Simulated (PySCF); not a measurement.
**MP2/6-31G(d,p) (spherical functions) run of BPH5Br (SMILES [PH3+][BH2-]Br)**

What is the vertical singlet–triplet gap of BPH5Br at MP2/6-31G** (spherical functions)? 

Program for the calculation: PySCF 2.14.0.

## Step 1: The molecule

BPH5Br: 8 atoms, total charge 0, spin state singlet. As SMILES, `[PH3+][BH2-]Br`. The shape is that of a GFN2-xTB optimisation.

Bond lengths: P1–B2 1.920 Å, B2–Br3 2.002 Å, P1–H4 1.396 Å, P1–H5 1.379 Å, P1–H6 1.379 Å, B2–H7 1.185 Å, B2–H8 1.185 Å. Some angles: P1–B2–Br3 93.3°, P1–B2–H7 110.4°, P1–B2–H8 110.4°, Br3–B2–H7 112.1°, Br3–B2–H8 112.0°, B2–P1–H4 128.0°, B2–P1–H5 114.2°, B2–P1–H6 114.2°, H7–B2–H8 116.2°, H4–P1–H5 98.5°.

## Step 2: The energy at MP2/6-31G(d,p) (spherical functions)

The input, job.py:

```python
from pyscf import gto, mp

molecule = gto.Mole()
molecule.atom = '''
P       -0.552170       0.571140      -0.291530
B        0.510210      -0.968900       0.139050
Br       1.674030       0.046830       1.412150
H       -1.633520       0.650290      -1.171600
H        0.174060       1.643130      -0.765050
H       -1.133950       1.179170       0.800510
H       -0.148120      -1.784690       0.690780
H        1.109460      -1.336970      -0.814320
'''
molecule.verbose = 4
molecule.max_memory = 1860
molecule.basis = '6-31g**'
molecule.spin = 0
molecule.build()

mf = molecule.RHF()
mf.conv_tol = 1e-10
mf.kernel()
if not mf.converged:
    mf = mf.newton().run(mf.mo_coeff, mf.mo_occ)

pt = mp.MP2(mf, frozen=15).run()
energy = pt.e_tot
print(f'total energy: {energy:.8f} hartree')
```

Started as:

```
$ OMP_NUM_THREADS=1 python job.py
```

The log of the run:

```text
PySCF version 2.14.0

[INPUT] num. atoms = 8
[INPUT] num. electrons = 60
[INPUT] charge = 0
[INPUT] spin (= nelec alpha-beta = 2S) = 0
[INPUT] symmetry False subgroup None
[INPUT] Mole.unit = angstrom
[INPUT] Symbol           X                Y                Z      unit          X                Y                Z       unit  Magmom
[INPUT]  1 P     -0.552170000000   0.571140000000  -0.291530000000 AA   -1.043450074201   1.079298178784  -0.550911857094 Bohr   0.0
[INPUT]  2 B      0.510210000000  -0.968900000000   0.139050000000 AA    0.964157166014  -1.830955642091   0.262766417621 Bohr   0.0
[INPUT]  3 Br     1.674030000000   0.046830000000   1.412150000000 AA    3.163458224306   0.088495874413   2.668576746805 Bohr   0.0
[INPUT]  4 H     -1.633520000000   0.650290000000  -1.171600000000 AA   -3.086905419000   1.228870001543  -2.214003127540 Bohr   0.0
[INPUT]  5 H      0.174060000000   1.643130000000  -0.765050000000 AA    0.328925729242   3.105065687057  -1.445734971599 Bohr   0.0
[INPUT]  6 H     -1.133950000000   1.179170000000   0.800510000000 AA   -2.142854938951   2.228308354303   1.512744659976 Bohr   0.0
[INPUT]  7 H     -0.148120000000  -1.784690000000   0.690780000000 AA   -0.279906233571  -3.372575317250   1.305385012327 Bohr   0.0
[INPUT]  8 H      1.109460000000  -1.336970000000  -0.814320000000 AA    2.096575546160  -2.526507136760  -1.538841777756 Bohr   0.0

nuclear repulsion = 227.070274135964
number of shells = 41
number of NR pGTOs = 208
number of NR cGTOs = 89
basis = 6-31g**
ecp = {}

******** <class 'pyscf.scf.hf.RHF'> ********
method = RHF
initial guess = minao
damping factor = 0
level_shift factor = 0
DIIS = <class 'pyscf.scf.diis.CDIIS'>
diis_start_cycle = 1
diis_space = 8
diis_damp = 0
SCF conv_tol = 1e-10
SCF conv_tol_grad = None
SCF max_cycles = 50
direct_scf = True
direct_scf_tol = 1e-13
Set gradient conv threshold to 1e-05
Initial guess from minao.
init E= -2939.59974454165
  HOMO = -0.323450177219917  LUMO = 0.0796626631474888  gap/eV = 10.96926
cycle= 1 E= -2940.36956451206  delta_E= -0.77  |g|= 0.337  |ddm|= 2.28
  HOMO = -0.344307908194854  LUMO = 0.10112434246039  gap/eV = 12.12083
cycle= 2 E= -2940.41762630369  delta_E= -0.0481  |g|= 0.121  |ddm|= 0.674
  HOMO = -0.373688514393084  LUMO = 0.137453909808824  gap/eV = 13.90889
cycle= 3 E= -2940.42251089263  delta_E= -0.00488  |g|= 0.0434  |ddm|= 0.189
  HOMO = -0.373806752918078  LUMO = 0.138098180196063  gap/eV = 13.92964
cycle= 4 E= -2940.42320502662  delta_E= -0.000694  |g|= 0.00992  |ddm|= 0.077
  HOMO = -0.372567150822007  LUMO = 0.137469489035637  gap/eV = 13.87880
cycle= 5 E= -2940.42325459533  delta_E= -4.96e-05  |g|= 0.00195  |ddm|= 0.0268
  HOMO = -0.372589996742893  LUMO = 0.137558945917378  gap/eV = 13.88186
cycle= 6 E= -2940.42325773878  delta_E= -3.14e-06  |g|= 0.000514  |ddm|= 0.00799
  HOMO = -0.372701672159003  LUMO = 0.137532014684357  gap/eV = 13.88417
cycle= 7 E= -2940.42325795942  delta_E= -2.21e-07  |g|= 0.000157  |ddm|= 0.00217
  HOMO = -0.372680136783663  LUMO = 0.137554367423899  gap/eV = 13.88419
cycle= 8 E= -2940.42325797793  delta_E= -1.85e-08  |g|= 3.98e-05  |ddm|= 0.000563
  HOMO = -0.372689859432883  LUMO = 0.137551942923221  gap/eV = 13.88439
cycle= 9 E= -2940.42325797906  delta_E= -1.13e-09  |g|= 1.23e-05  |ddm|= 0.000125
  HOMO = -0.372689325415628  LUMO = 0.137551796265243  gap/eV = 13.88437
cycle= 10 E= -2940.42325797917  delta_E= -1.16e-10  |g|= 3.36e-06  |ddm|= 4.29e-05
  HOMO = -0.372689084613317  LUMO = 0.137551620792197  gap/eV = 13.88436
cycle= 11 E= -2940.42325797917  delta_E= 2.73e-12  |g|= 8.47e-07  |ddm|= 1.39e-05
  HOMO = -0.372689154827224  LUMO = 0.137551708841262  gap/eV = 13.88436
Extra cycle  E= -2940.42325797918  delta_E= -3.64e-12  |g|= 3.96e-07  |ddm|= 2.3e-06
converged SCF energy = -2940.42325797918

******** <class 'pyscf.mp.mp2.RMP2'> ********
nocc = 15, nmo = 74
frozen orbitals 15
E(RMP2) = -2940.90505265476  E_corr = -0.481794675584577
E(SCS-RMP2) = -2940.89318175304  E_corr = -0.469923773860676
E_corr(same-spin) = -0.124880580970173
E_corr(oppo-spin) = -0.356914094614404
total energy: -2940.90505265 hartree
```

It took 3.3 s on 1 thread of Arm Neoverse V1, shared host; peak memory 0.21 GiB.

## Step 3: The triplet

The input, input.py:

```python
from pyscf import gto, mp

mol = gto.Mole()
mol.atom = '''
P     -0.552170     0.571140    -0.291530
B      0.510210    -0.968900     0.139050
Br     1.674030     0.046830     1.412150
H     -1.633520     0.650290    -1.171600
H      0.174060     1.643130    -0.765050
H     -1.133950     1.179170     0.800510
H     -0.148120    -1.784690     0.690780
H      1.109460    -1.336970    -0.814320
'''
mol.verbose = 3
mol.basis = '6-31g**'
mol.max_memory = 1860
mol.spin = 2
mol.build()

myscf = mol.UHF()
myscf.conv_tol = 1e-10
myscf.kernel()
if not myscf.converged:
    myscf = myscf.newton().run(myscf.mo_coeff, myscf.mo_occ)

pt = mp.MP2(myscf, frozen=15).run()
e_tot = pt.e_tot
print('E = %.10f Eh' % e_tot)
```

Started as:

```
$ OMP_NUM_THREADS=1 python input.py
```

The log of the run:

```text
WARN: HOMO 0.0796626631474888 >= LUMO -0.323450177219917

WARN: HOMO -0.113143261264016 >= LUMO -0.114031021379844

converged SCF energy = -2940.18047377415  <S^2> = 2.0195579  2S+1 = 3.0130104
E(UMP2) = -2940.6564902226  E_corr = -0.476016448446828
E(SCS-UMP2) = -2940.64316543389  E_corr = -0.462691659736369
E = -2940.6564902226 Eh
```

Run time: 5.1 s. Hardware: 1 thread of Arm Neoverse V1, shared host; peak memory 0.23 GiB.

## Step 4: Summary of results

At MP2/6-31G** (spherical functions), 15 core orbitals frozen:

```
                                                           quantity           value
                                              singlet: total energy  -2940.90505 Eh
                      singlet: dipole moment (Hartree–Fock density)          5.36 D
                       singlet: HOMO energy (Hartree–Fock orbitals)       -10.14 eV
                       singlet: LUMO energy (Hartree–Fock orbitals)         3.74 eV
                     singlet: HOMO–LUMO gap (Hartree–Fock orbitals)        13.88 eV
              singlet: correlation energy (15 core orbitals frozen)      -481.8 mEh
                                              triplet: total energy  -2940.65649 Eh
                      triplet: dipole moment (Hartree–Fock density)          2.23 D
triplet: HOMO energy (Hartree–Fock orbitals) (highest over α and β)        -3.09 eV
 triplet: LUMO energy (Hartree–Fock orbitals) (lowest over α and β)        -2.23 eV
              triplet: correlation energy (15 core orbitals frozen)      -476.0 mEh
                         triplet: ⟨S²⟩ of the reference determinant           2.020
                   vertical energy of the triplet above the singlet        6.764 eV
```

**Reading.** At this shape the triplet lies 6.76 eV (653 kJ/mol) above the singlet. Mulliken charges (singlet) of the mean-field density run from -0.31 on Br3 to +0.53 on P1. Mulliken charges (triplet) of the mean-field density run from -0.18 on B2 to +0.23 on Br3.
